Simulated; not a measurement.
# MnTlCl3: other elements on the same sites

Method: DFT PBE, scalar-relativistic, plane waves, PAW.

**1. The system as given**

The structure is cubic, space group Pm-3m (No. 221). Conventional cell: a = 5.069 Å, b = 5.069 Å, c = 5.069 Å, α = 90.00°, β = 90.00°, γ = 90.00°. Mn (site symmetry m-3m) has 6 Cl at 2.53 Å as nearest neighbours. Tl (site symmetry m-3m) is surrounded by 12 Cl at 3.58 Å. Around Cl (site symmetry 4/mmm) lie 2 Mn at 2.53 Å and 4 Tl at 3.58 Å.

As a file:

```xyz
5
Lattice="5.0693 0.0000 0.0000 0.0000 5.0693 0.0000 0.0000 0.0000 5.0693" Properties=species:S:1:pos:R:3 pbc="T T T"
Mn    2.5346    2.5346    2.5346
Tl    0.0000    0.0000    0.0000
Cl    0.0000    2.5346    2.5346
Cl    2.5346    2.5346    0.0000
Cl    2.5346    0.0000    2.5346
```

It goes back to a database entry, which need not be the stable form.

This cell was relaxed beforehand with the same method: volume 26.05 Å³/atom, gap on the mesh 1.14 eV, site moments up to 4.4 μB.

**2. Cl → Br: the starting cell**

MnTlBr3 starts from the relaxed positions of MnTlCl3, with all lengths scaled by 1.060 from the atoms' radii. Atoms that may carry a moment start with parallel spins.

**3. Quick check of gap, pressure and forces (MnTlBr3)**

input.yaml reads:

```yaml
crystal:
  lattice:
    - [5.3733102703, 0.0, 0.0]
    - [0.0, 5.3733102703, 0.0]
    - [0.0, 0.0, 5.3733102703]
  atoms:
    - { symbol: Mn, position: [0.5, 0.5, 0.5], spin: 4.0 }
    - { symbol: Tl, position: [0.0, 0.0, 0.0] }
    - { symbol: Br, position: [0.0, 0.5, 0.5] }
    - { symbol: Br, position: [0.5, 0.5, 0.0] }
    - { symbol: Br, position: [0.5, 0.0, 0.5] }
basis:
  ecutwfc: 420
kpoints:
  mp_grid: { grid: [4, 4, 4] }
hamiltonian:
  xc: pbe
scf:
  occupations: { method: gaussian, width: 0.1 }
  lower_state_search: "off"
output:
  forces: true
  stress: true
  eigenvalues: true
  populations: true
magnetization:
  spin_polarized: true
```

Launch:

```bash
> dft run input.yaml --threads 1 --pin off --max-ram 2560MiB --backend cpu --events-out ev --progress --plain --runs-dir out
```

**Question.** How long does this run take on 1 thread of Arm Neoverse V2, shared host, and how much memory does it need?

About 8.8 s, with a peak of 0.43 GiB.
